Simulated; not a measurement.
This script for a single point in a Gaussian basis of C2H5FSSi, SMILES C=C(F)[SiH2]S with the program through its Python package holds a mistake.

The script reads `c2h5fssi.xyz`:
```text
10

C    -0.81350    0.69550    1.33840
C     0.13000   -0.01240    0.83570
F     1.22370   -0.11170    1.57340
Si    0.19310   -0.89860   -0.77020
S     0.27170    0.52800   -2.36600
H    -0.74620    1.24830    2.28620
H    -1.77240    0.89190    0.80300
H     1.31240   -1.81830   -0.88400
H    -1.14340   -1.64860   -0.89930
H     1.42790    1.07480   -1.91420
```

`run_energy.py`:
```python
"""Single point of C2H5FSSi in a Gaussian basis."""

import json
import warnings

import dft

warnings.simplefilter("ignore", dft.DeckWarning)

system = dft.Crystal.molecule_from_extxyz("c2h5fssi.xyz")

setup = (
    system.calculation()
    .basis(gaussian="def2-TZVP")
    .functional("b3lyp")
    .spin("collinear", total=3)
)
outcome = setup.run()
r = outcome.report

print("reference energy %16.6f eV" % r["reference_energy_ev"])
print("total energy     %16.6f eV" % r["free_energy_ev"])
print("occupied orbitals outside the frozen core (up, down):", r["n_occupied"], " frozen:", r["n_frozen"], " virtual:", r["n_virtual"])

field = r["mean_field"]
print("<S^2> =", round(abs(field["state"]["spin_squared"]), 4), " all-electron relativity setting:", field["relativity"])
print("passes:", field["passes"])
if "symmetry" in field:
    print("occupied orbitals by irrep:", field["symmetry"]["occupied"])
with open("c2h5fssi.json", "w") as handle:
    json.dump({k: r[k] for k in ("free_energy_ev", "reference_energy_ev", "n_occupied", "n_virtual")}, handle, indent=1)
```

```console
$ python run_energy.py
Traceback (most recent call last):
  File "run_energy.py", line 18, in <module>
    outcome = setup.run()
  ...
dft.GaussianBasisError: a molecule whose nuclei and cores have a total charge of 56 cannot have a net charge of 0 together with 3 unpaired electrons
$ echo $?
1
```
(Library frames cut from the traceback.)

Why does it end like this?

The fault: the count of unpaired electrons doesn't fit the count of electrons. The correction:

The script, `run_energy.py`:
```python
"""Single point of C2H5FSSi in a Gaussian basis."""

import json
import warnings

import dft

warnings.simplefilter("ignore", dft.DeckWarning)

system = dft.Crystal.molecule_from_extxyz("c2h5fssi.xyz")

setup = (
    system.calculation()
    .basis(gaussian="def2-TZVP")
    .functional("b3lyp")
)
outcome = setup.run()
r = outcome.report

print("reference energy %16.6f eV" % r["reference_energy_ev"])
print("total energy     %16.6f eV" % r["free_energy_ev"])
print("occupied orbitals outside the frozen core (up, down):", r["n_occupied"], " frozen:", r["n_frozen"], " virtual:", r["n_virtual"])

field = r["mean_field"]
print("<S^2> =", round(abs(field["state"]["spin_squared"]), 4), " all-electron relativity setting:", field["relativity"])
print("passes:", field["passes"])
if "symmetry" in field:
    print("occupied orbitals by irrep:", field["symmetry"]["occupied"])
with open("c2h5fssi.json", "w") as handle:
    json.dump({k: r[k] for k in ("free_energy_ev", "reference_energy_ev", "n_occupied", "n_virtual")}, handle, indent=1)
```

With that change:

Output of `python run_energy.py`:
```text
reference energy    -23588.814849 eV
total energy        -23588.814849 eV
occupied orbitals outside the frozen core (up, down): [28, 28]  frozen: 0  virtual: [169, 169]
<S^2> = 0.0  all-electron relativity setting: none
passes: {'evaluations': 16, 'products': 12}
occupied orbitals by irrep: [{'A': 28}, {'A': 28}]
```

`c2h5fssi.json`, as written:
```json
{
 "free_energy_ev": -23588.81484932166,
 "reference_energy_ev": -23588.81484932166,
 "n_occupied": [
  28,
  28
 ],
 "n_virtual": [
  169,
  169
 ]
}
```

Notes:
- Total energies depend on the basis set; only differences at equal settings carry meaning.
- The geometry is a force-field or estimated start, not a minimum of this method, and the basis set is short of its limit.
- b3lyp holds the VWN-RPA fit, as in Gaussian; the form of ORCA and Turbomole is b3lyp5.
- Hardware and time: 8.4 s on 1 thread of Arm Neoverse V1, with other jobs on the host, peak memory 0.41 GiB.

(Lines on the test bed's own set-up are left out of the output.)
